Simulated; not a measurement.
# TiCo: energy against volume, part 2 of 2

The task, for TiCo: follow energy and moments against volume.

DFT PBEsol, scalar-relativistic, plane waves, PAW. The steps go on from the part before.

### Step 5. V/V0 = 1.3, start: large parallel starting moments

Input file input.yaml:

```yaml
crystal:
  lattice:
    - [1.6174650341, 1.6174650341, 3.8090836942]
    - [1.6174650341, 3.8090836942, 1.6174650341]
    - [3.8090836942, 1.6174650341, 1.6174650341]
  atoms:
    - { symbol: Co, position: [0.0, 0.0, 0.0], spin: 3.5 }
    - { symbol: Ti, position: [0.5, 0.5, 0.5] }
basis:
  ecutwfc: 420
kpoints:
  mp_grid: { grid: [18, 18, 18] }
hamiltonian:
  xc: pbesol
scf:
  occupations: { method: gaussian, width: 0.1 }
  lower_state_search: "off"
output:
  forces: true
  stress: true
  eigenvalues: true
  populations: true
  write_density: true
  write_potential: true
  elf: true
  volumetric_format: npy
magnetization:
  spin_polarized: true
```

Run with:

```bash
$ dft run input.yaml --threads 1 --pin off --max-ram 2560MiB --backend cpu --events-out ev --progress --plain --runs-dir out
```

The program printed:

```text
Warning: RAYON_NUM_THREADS=1 ignored (pool sized by the plan → 1); use --threads N
basis.fft_grid_basis auto: the FFT boxes are laid along the combinations [[1, -1, 0], [0, 1, 0], [0, -1, 1]] of the cell's own vectors, 3.099, 4.443 and 3.099 Å long. The dense box has 24×30×24 points. Along the cell's own vectors, as sized, it would have 30×30×30, 1.56 times as many. Of the 12 symmetry operations that the crystal satisfies within crystal.symmetry.tolerance (time reversal apart; of a slab, those that keep its plane) the dense box along the cell's own vectors carries 12, and the one as laid loses 8 of those. basis.fft_grid_basis: typed keeps the cell's own vectors: state it where this run's energies or levels are differenced outside the engine with another run's, or held beside a run that keeps those vectors. Those combinations have planes normal to reciprocal vector 3, as the cell's own vectors have. Each planar average written beside output.write_density, output.write_potential has a row for each plane of the box: 24. The volumetric files lie along those combinations, not along the cell's own vectors: a cube or XSF file states them, and fields.json those of NumPy files.
Engine: dft, x86_64-unknown-linux-gnu
Pseudopotentials: kind: paw
Pseudopotential: Co, paw, valence charge 17, recommended cutoff 420 eV (normal), Co.paw
Pseudopotential: Ti, paw, valence charge 12, recommended cutoff 420 eV (normal), Ti.paw
Functional definition: PBEsol
  exchange = pbesol_x
  correlation = pbesol_c
Crystal: 2 atoms, lattice volume = 33.834 Å³
Basis set: ecut = 420 eV, 661 PW (Γ), FFT grids on a1−a2, a2, −a2+a3, exchange–correlation on 48×60×48 points (8 copies of the dense FFT grid, shifted against one another)
Bands: 21, of which v1, the nominal top of the filled ones, is band 15 counted from 1 (14 counted from 0)
Symmetry: 12 space group operations
Space group: R-3m (ITA 166), of the structure as read, at distance tolerance 3.2e-5 Å
Magnetic group: BNS 166.97 (UNI 1327), of the structure as read, at distance tolerance 3.2e-5 Å
k-points: 580 of 5832
Non-local potential: Co, projectors of the file, l = 0: 3, l = 1: 2, l = 2: 3, l = 3: 1
Non-local potential: Ti, projectors of the file, l = 0: 3, l = 1: 2, l = 2: 3, l = 3: 1
PAW form: soft (Blöchl's): semilocal exchange-correlation on the pseudo side does not see the compensation charge
PAW frozen core: Co, regenerated for the run's functional, and the local potential with it (the file was generated under x = pbe(κ = 0.804, μ = 0.2195149727645171), c = pbe(β = 0.06672455060314922))
PAW frozen core: Ti, regenerated for the run's functional, and the local potential with it (the file was generated under x = pbe(κ = 0.804, μ = 0.2195149727645171), c = pbe(β = 0.06672455060314922))
PAW one-centre angular grid: Co, 590 points (default); XC on 64 Gauss nodes
PAW one-centre angular grid: Ti, 590 points (default); XC on 64 Gauss nodes
Initial density: superposition of atomic densities (chi_scale 0.1, normalization cell)
Starting moments: Σ|m| = 3.5 μB on 1 of 2 sites
Initial wavefunctions: pseudopotential atomic-orbital guess
Functional: x = pbesol(κ = 0.804, μ = 0.12345679012345678), c = pbesol(β = 0.046)
SCF iter   1: F=—  HF=-7566.108068 eV  |F-HF|=—  |Δ(HF+E_count)|=         —  Δρ=1.93e-1 (↑1.02e-1 ↓1.93e-1)  dr2=7.51e0  dr2_m=6.04e0  M=1.264 μB ∫|m|=1.627 μB  β_m=0.30  ethr=3.10e-3  ⟨swp⟩=3.7  Hψ=89615  notcnv=0
preconditioner: auto → Kerker (q_TF=auto, 2.659 Å⁻¹)  [metal: Δε(μ)=0.002 eV  Ē_g=5.656 eV  σ=0.100 eV  W_gap=0.01  n_scr=14 (ndim 8)  ℏωp=23.0 eV  f_vac=0.000  D(μ)=2.48/eV (n_scr^D=28)]
spin=Collinear: Kerker preconditioning applied to the charge; magnetization (m = ρ↑ − ρ↓) channel mixes plain (no charge-response kernel on spin).
SCF iter   2: F=—  HF=-7566.332096 eV  |F-HF|=—  |Δ(HF+E_count)|=   2.24e-1  Δρ=1.21e-1 (↑1.21e-1 ↓6.66e-2)  dr2=8.05e0  dr2_m=5.06e-1  M=1.814 μB ∫|m|=2.686 μB  β_m=0.30  ethr=3.10e-3  ⟨swp⟩=2.7  Hψ=52332  notcnv=0  defer=1322
SCF iter   3: F=—  HF=-7566.087993 eV  |F-HF|=—  |Δ(HF+E_count)|=   2.44e-1  Δρ=1.00e-1 (↑6.83e-2 ↓1.00e-1)  dr2=1.37e0  dr2_m=2.05e0  M=1.115 μB ∫|m|=1.916 μB  β_m=0.30  ethr=3.10e-3  ⟨swp⟩=2.1  Hψ=41953  notcnv=0  defer=1213
SCF iter   4: F=—  HF=-7566.137536 eV  |F-HF|=—  |Δ(HF+E_count)|=   4.95e-2  Δρ=5.76e-2 (↑5.76e-2 ↓2.79e-2)  dr2=1.03e0  dr2_m=4.13e-1  M=1.262 μB ∫|m|=2.308 μB  β_m=0.30  ethr=3.10e-3  ⟨swp⟩=2.1  Hψ=38535  notcnv=0  defer=1279
SCF iter   5: F=—  HF=-7566.252433 eV  |F-HF|=—  |Δ(HF+E_count)|=   1.15e-1  Δρ=9.80e-2 (↑3.69e-2 ↓9.80e-2)  dr2=2.07e0  dr2_m=1.28e0  M=0.859 μB ∫|m|=1.742 μB  β_m=0.30  ethr=3.10e-3  ⟨swp⟩=2.2  Hψ=33793  notcnv=0  defer=1284
SCF iter   6: F=—  HF=-7566.211198 eV  |F-HF|=—  |Δ(HF+E_count)|=   4.12e-2  Δρ=3.72e-2 (↑3.37e-2 ↓3.72e-2)  dr2=2.60e-2  dr2_m=3.86e-1  M=0.909 μB ∫|m|=1.937 μB  β_m=0.30  ethr=3.10e-3  ⟨swp⟩=2.0  Hψ=35073  notcnv=0  defer=1290
SCF iter   7: F=—  HF=-7566.237728 eV  |F-HF|=—  |Δ(HF+E_count)|=   2.65e-2  Δρ=3.34e-2 (↑2.49e-2 ↓3.34e-2)  dr2=2.79e-2  dr2_m=2.62e-1  M=0.853 μB ∫|m|=1.895 μB  β_m=0.30  ethr=8.96e-5  ⟨swp⟩=1.8  Hψ=33858  notcnv=0  defer=1287
SCF iter   8: F=—  HF=-7566.255600 eV  |F-HF|=—  |Δ(HF+E_count)|=   1.79e-2  Δρ=2.75e-2 (↑2.13e-2 ↓2.75e-2)  dr2=2.86e-2  dr2_m=1.83e-1  M=0.816 μB ∫|m|=1.847 μB  β_m=0.30  ethr=8.96e-5  ⟨swp⟩=1.5  Hψ=24971  notcnv=0  defer=1287
SCF iter   9: F=—  HF=-7566.266008 eV  |F-HF|=—  |Δ(HF+E_count)|=   1.04e-2  Δρ=2.16e-2 (↑1.77e-2 ↓2.16e-2)  dr2=1.02e-2  dr2_m=1.19e-1  M=0.787 μB ∫|m|=1.821 μB  β_m=0.30  ethr=8.96e-5  ⟨swp⟩=1.0  Hψ=23096  notcnv=0  defer=1287
SCF iter  10: F=—  HF=-7566.273566 eV  |F-HF|=—  |Δ(HF+E_count)|=   7.56e-3  Δρ=1.70e-2 (↑1.70e-2 ↓1.12e-2)  dr2=1.27e-2  dr2_m=6.10e-2  M=0.784 μB ∫|m|=1.827 μB  β_m=1.00  ethr=3.51e-5  ⟨swp⟩=1.6  Hψ=26140  notcnv=0  defer=1285
SCF iter  11: F=—  HF=-7566.276318 eV  |F-HF|=—  |Δ(HF+E_count)|=   2.75e-3  Δρ=9.10e-3 (↑2.89e-3 ↓9.10e-3)  dr2=1.70e-2  dr2_m=1.06e-2  M=0.720 μB ∫|m|=1.759 μB  β_m=0.30  ethr=3.51e-5  ⟨swp⟩=2.1  Hψ=31430  notcnv=0  defer=1286
SCF iter  12: F=—  HF=-7566.280864 eV  |F-HF|=—  |Δ(HF+E_count)|=   4.55e-3  Δρ=8.57e-3 (↑3.48e-3 ↓8.57e-3)  dr2=1.13e-2  dr2_m=1.09e-2  M=0.708 μB ∫|m|=1.732 μB  β_m=0.30  ethr=3.51e-5  ⟨swp⟩=1.0  Hψ=23586  notcnv=0  defer=1286
Mixer restart at iter 12: flushing history
spin-set hold released at iteration 12 (site moments contracting): the magnetisation degrees of freedom join the quasi-Newton model from the next iteration; the mixer history was flushed
SCF iter  13: F=—  HF=-7566.284496 eV  |F-HF|=—  |Δ(HF+E_count)|=   3.63e-3  Δρ=7.60e-3 (↑7.60e-3 ↓1.33e-3)  dr2=1.97e-2  dr2_m=3.60e-3  M=0.721 μB ∫|m|=1.744 μB  β_m=0.39  ethr=3.51e-5  ⟨swp⟩=1.6  Hψ=27034  notcnv=0  defer=1292
SCF iter  14: F=—  HF=-7566.292029 eV  |F-HF|=—  |Δ(HF+E_count)|=   7.53e-3  Δρ=2.04e-2 (↑2.62e-3 ↓2.04e-2)  dr2=1.57e-1  dr2_m=2.85e-2  M=0.653 μB ∫|m|=1.634 μB  β_m=0.03  ethr=3.51e-5  ⟨swp⟩=2.0  Hψ=37327  notcnv=0  defer=1303  recentre
SCF iter  15: F=—  HF=-7566.284982 eV  |F-HF|=—  |Δ(HF+E_count)|=   7.05e-3  Δρ=5.51e-3 (↑5.51e-3 ↓3.63e-3)  dr2=7.50e-4  dr2_m=6.41e-3  M=0.703 μB ∫|m|=1.709 μB  β_m=0.06  ethr=3.51e-5  ⟨swp⟩=2.0  Hψ=37386  notcnv=0  defer=1284
SCF iter  16: F=—  HF=-7566.286149 eV  |F-HF|=—  |Δ(HF+E_count)|=   1.17e-3  Δρ=3.49e-3 (↑3.49e-3 ↓2.47e-3)  dr2=2.32e-4  dr2_m=2.71e-3  M=0.696 μB ∫|m|=1.674 μB  β_m=0.08  ethr=2.59e-6  ⟨swp⟩=1.9  Hψ=30386  notcnv=0  defer=1285
SCF iter  17: F=—  HF=-7566.290025 eV  |F-HF|=—  |Δ(HF+E_count)|=   3.88e-3  Δρ=2.62e-3 (↑2.52e-3 ↓2.62e-3)  dr2=2.57e-4  dr2_m=2.01e-3  M=0.665 μB ∫|m|=1.594 μB  β_m=0.16  ethr=8.00e-7  ⟨swp⟩=2.0  Hψ=40230  notcnv=0  defer=1285
SCF iter  18: F=—  HF=-7566.291351 eV  |F-HF|=—  |Δ(HF+E_count)|=   1.33e-3  Δρ=8.72e-4 (↑8.72e-4 ↓7.71e-4)  dr2=1.82e-4  dr2_m=1.45e-4  M=0.641 μB ∫|m|=1.507 μB  β_m=0.58  ethr=8.00e-7  ⟨swp⟩=2.1  Hψ=40316  notcnv=0  defer=1286
SCF iter  19: F=—  HF=-7566.291473 eV  |F-HF|=—  |Δ(HF+E_count)|=   1.22e-4  Δρ=7.28e-4 (↑3.69e-4 ↓7.28e-4)  dr2=1.38e-4  dr2_m=7.02e-5  M=0.638 μB ∫|m|=1.471 μB  β_m=0.79  ethr=6.28e-7  ⟨swp⟩=2.2  Hψ=32988  notcnv=0  defer=1287
SCF iter  20: F=—  HF=-7566.291499 eV  |F-HF|=—  |Δ(HF+E_count)|=   2.60e-5  Δρ=3.49e-4 (↑7.07e-5 ↓3.49e-4)  dr2=6.09e-5  dr2_m=7.73e-6  M=0.640 μB ∫|m|=1.464 μB  β_m=0.89  ethr=4.75e-7  ⟨swp⟩=1.4  Hψ=23666  notcnv=0  defer=1287
SCF iter  21: F=—  HF=-7566.291512 eV  |F-HF|=—  |Δ(HF+E_count)|=   1.34e-5  Δρ=5.10e-4 (↑2.25e-4 ↓5.10e-4)  dr2=1.67e-4  dr2_m=6.51e-6  M=0.641 μB ∫|m|=1.459 μB  β_m=0.89  ethr=2.10e-7  ⟨swp⟩=1.7  Hψ=25484  notcnv=0  defer=1288
SCF iter  22: F=—  HF=-7566.291506 eV  |F-HF|=—  |Δ(HF+E_count)|=   6.36e-6  Δρ=2.95e-5 (↑1.78e-5 ↓2.95e-5)  dr2=1.62e-7  dr2_m=1.11e-7  M=0.642 μB ∫|m|=1.459 μB  β_m=0.85  ethr=2.10e-7  ⟨swp⟩=1.1  Hψ=23161  notcnv=0  defer=1288
SCF iter  23: F=—  HF=-7566.291506 eV  |F-HF|=—  |Δ(HF+E_count)|=   5.78e-8  Δρ=1.99e-5 (↑1.23e-5 ↓1.99e-5)  dr2=3.07e-7  dr2_m=9.98e-9  M=0.642 μB ∫|m|=1.458 μB  β_m=0.84  ethr=3.45e-10  ⟨swp⟩=12.6  Hψ=149122  notcnv=0
SCF iter  24: F=—  HF=-7566.291506 eV  |F-HF|=—  |Δ(HF+E_count)|=  2.13e-10  Δρ=2.12e-5 (↑9.22e-6 ↓2.12e-5)  dr2=2.84e-7  dr2_m=1.43e-8  M=0.642 μB ∫|m|=1.458 μB  β_m=0.83  ethr=5.57e-10  ⟨swp⟩=1.0  Hψ=23020  notcnv=0
SCF iter  25: F=-7566.291506 eV  HF=-7566.291506 eV  |F-HF|=1.54e-8  |Δ(HF+E_count)|=   9.97e-9  Δρ=5.14e-6 (↑2.19e-6 ↓5.14e-6)  dr2=1.72e-8  dr2_m=8.48e-10  M=0.642 μB ∫|m|=1.458 μB  ethr=3.45e-10  ⟨swp⟩=5.7  Hψ=121979  notcnv=0
SCF 1 converged in 25 iterations: F = -7566.291506 eV  dr2 = 1.72e-8
SCF converged after 25 iterations
Magnetization: 0.6423 μB (14.8211 up, 14.1789 down)
Absolute magnetization: 1.4583 μB (∫|ρ↑−ρ↓|, with the PAW one-centre terms)
Spin contamination: 0.1478 ħ² per cell (⟨S²⟩ above its minimum at these occupations)
Per-site moments (μB) at R_I (Å): [(1.0447284871217286, 1.1173324073222095), (-0.25883454468621114, 1.1173324073222095)]
Free energy (F): -7566.291506 eV
Harris-Foulkes:  -7566.291506 eV  (|F-HF|=1.54e-8)
Internal energy: -7566.280745 eV  (E = F + TS)
E sigma→0 (E₀):  -7566.286125 eV
Entropy (-TS):   -0.010761 eV (-5.380 meV/atom)
Fermi energy:    12.116345 eV
--- Per-component energies (eV) ---
  E_band       = -521.323971
  E_kinetic    = 718.492760
  E_local      = -4380.843579  (includes V_loc(G=0)·N_el)
  E_nonlocal   = 466.632159
  E_hartree    = 1827.163996
  E_xc         = -250.772235
  E_vxc        = -321.095364  (∫ρ·V_xc dr)
  E_paw        = -2505.624534  (= ΣΔE_a)
  E_vpaw       = -658.845777  (= ΣTr[D̂ρ^β])
  E_aug_tail   = 0.000186  (compensation charges beyond the density's cutoff)
  E_ewald      = -3441.657300
  E_core_change = 0.327804  (= ΣΔE_core)
  E_smearing   = -0.010761  (= −TS)
  E_closure    = 0.000000  (closes the sum)
  Σ components = -7566.291506   (vs F -7566.291506, Δ=0.00e0)
--- Forces (eV/Å), atoms counted from 1 ---
  atom   1  Co    -0.00000000     0.00000000     0.00000000
  atom   2  Ti     0.00000000    -0.00000000     0.00000000
  max |Σ_I F_I| component: 3.79e-29 eV/Å
--- Stress (GPa, compression-positive) ---
      -24.916524      -0.888142      -0.888142
       -0.888142     -24.916524      -0.888142
       -0.888142      -0.888142     -24.916524
  P = ⅓ Tr σ = -24.9165 GPa (-249.165 kbar)
--- Band table (eV; the first three rows and the last of 1160) ---
  k-point 0 ↑: bands = ["-82.8881", "-46.3155", "-46.3155", "-46.2438", "-44.7065", "-21.0643", "-20.8633", "-20.8633", "5.5994", "9.0715", "10.1890", "10.1890", "10.4521", "10.4521", "12.4018", "13.4216", "13.4216", "14.4934", "14.5654", "14.5654", "20.7471"]
  k-point 1 ↑: bands = ["-82.8881", "-46.3161", "-46.3157", "-46.2437", "-44.7054", "-21.0633", "-20.8718", "-20.8653", "5.6750", "9.1075", "10.1748", "10.2110", "10.4336", "10.4607", "12.4148", "13.3676", "13.4564", "13.9402", "14.5350", "15.1865", "20.7677"]
  k-point 2 ↑: bands = ["-82.8879", "-46.3179", "-46.3161", "-46.2435", "-44.7020", "-21.0604", "-20.8960", "-20.8710", "5.8993", "9.2113", "10.1329", "10.2752", "10.3837", "10.4851", "12.4395", "13.2025", "13.4660", "13.5594", "14.4468", "15.8805", "20.8380"]
  k-point 579 ↓: bands = ["-81.6794", "-45.2455", "-45.0532", "-45.0532", "-44.9152", "-21.3112", "-21.1049", "-21.1049", "7.6586", "8.0222", "11.3435", "11.4485", "11.4485", "11.7456", "11.7456", "12.7011", "12.7011", "12.7524", "13.8175", "13.8175", "26.5923"]
--- Löwdin populations: 2 sites ---
  site symbol       q [e]    m [muB]
     0     Co     16.8237     1.0427
     1     Ti     11.7964    -0.3485
  spilling = 0.013097 (of n_electrons = 29.000000)
```

It took 3.2 min on 1 thread of AMD EPYC (Zen 3), shared host; peak memory 0.83 GiB.

By site:

```tsv
atom	moment in the atom's sphere (μB)	Löwdin electrons
Co1	1.04	16.82
Ti2	-0.26	11.80
```

The Löwdin counts miss 0.38 of the 29 electrons, which the atomic orbitals do not span, so they are no charges.

Axes a, b and c in the maps are those of this run's conventional cell (a, b, c = 3.099, 3.099, 12.201 Å).

Density in a lattice plane of the grid's cell (edges 3.10 and 12.20 Å, at 0.000 of the third edge), which holds Co and Ti.

Ten even steps from '0' (0.11 e/Å³) to '9' (56.91 e/Å³):
```
000000
000000
000000
000000
000000
000000
000000
000000
000000
100000
000000
000000
000000
000000
000000
000000
000000
000000
000000
910001
```
Columns run along the first of these edges and rows up along the second, over one cell in 6 and 20 even steps from the bottom left corner. Atoms in the plane (fractional): Co at (0.00, 0.00), Ti at (0.00, 0.50).

ELF in the same plane.

Ten even steps from '0' (0.00) to '9' (0.98):
```
322322
342024
631113
321212
333233
321112
321112
113231
641414
061216
641414
113231
321112
321112
333233
321212
631113
342024
322322
951315
```
Columns run along the first of these edges and rows up along the second, over one cell in 6 and 20 even steps from the bottom left corner. Atoms in the plane (fractional): Co at (0.00, 0.00), Ti at (0.00, 0.50).

Both are smooth fields of the valence electrons: close to the nuclei they are not physical.

Spin density (up less down) in a lattice plane of the grid's cell (edges 3.10 and 12.20 Å, at 0.000 of the third edge), which holds Co and Ti.

Values in e/Å³, 12 rows by 6 columns:
```
 0.02  0.00 -0.01 -0.01 -0.01  0.00
-0.01 -0.01 -0.02 -0.02 -0.02 -0.01
-0.01 -0.01 -0.01 -0.01 -0.01 -0.01
-0.01  0.00  0.03  0.06  0.03  0.00
-0.02 -0.02 -0.01  0.00 -0.01 -0.02
-0.21 -0.10 -0.02 -0.01 -0.02 -0.10
-0.02 -0.02 -0.01  0.00 -0.01 -0.02
-0.01  0.00  0.03  0.06  0.03  0.00
-0.01 -0.01 -0.01 -0.01 -0.01 -0.01
-0.01 -0.01 -0.02 -0.02 -0.02 -0.01
 0.02  0.00 -0.01 -0.01 -0.01  0.00
 4.45  0.64  0.03 -0.01  0.03  0.64
```
Columns run along the first of these edges and rows up along the second, over one cell in 6 and 12 even steps from the bottom left corner. Atoms in the plane (fractional): Co at (0.00, 0.00), Ti at (0.00, 0.50).

Outside the cores ELF peaks at 0.64 between the atoms, 1.7 Å from Co.

This run gives -3783.1431 eV/atom at zero smearing, pressure -24.92 GPa and no gap on the mesh. Site moments in spheres: Co +1.04, Ti -0.26 μB; cell moment 0.64 μB.

### Step 6. The sweep of the volume side by side

The cell is scaled evenly at fixed fractional positions; V0 is the volume of the base cell. Start: large parallel starting moments. Site moments are spin moments in atom-centred spheres that scale with the neighbour distance.

```tsv
V/V0	energy above the lowest (meV/atom)	pressure (GPa)	cell moment (μB)	site moments (μB)
1.06	0.00	-9.1	0.00	none over 0.05
1.12	61.0	-15.2	0.34	Co +0.48, Ti -0.09
1.20	179	-20.8	0.53	Co +0.79, Ti -0.17
1.30	366	-24.9	0.64	Co +1.04, Ti -0.26
```

### Step 7. Summary of results

This closing draws on all 2 parts.

```
                                             quantity        value
lowest point, start “large parallel starting moments”  V/V0 = 1.06
```

In words: For the start “large parallel starting moments” the lowest point lies at V/V0 = 1.06, the smallest volume tried; all points are expanded cells, and the minimum lies below them. 
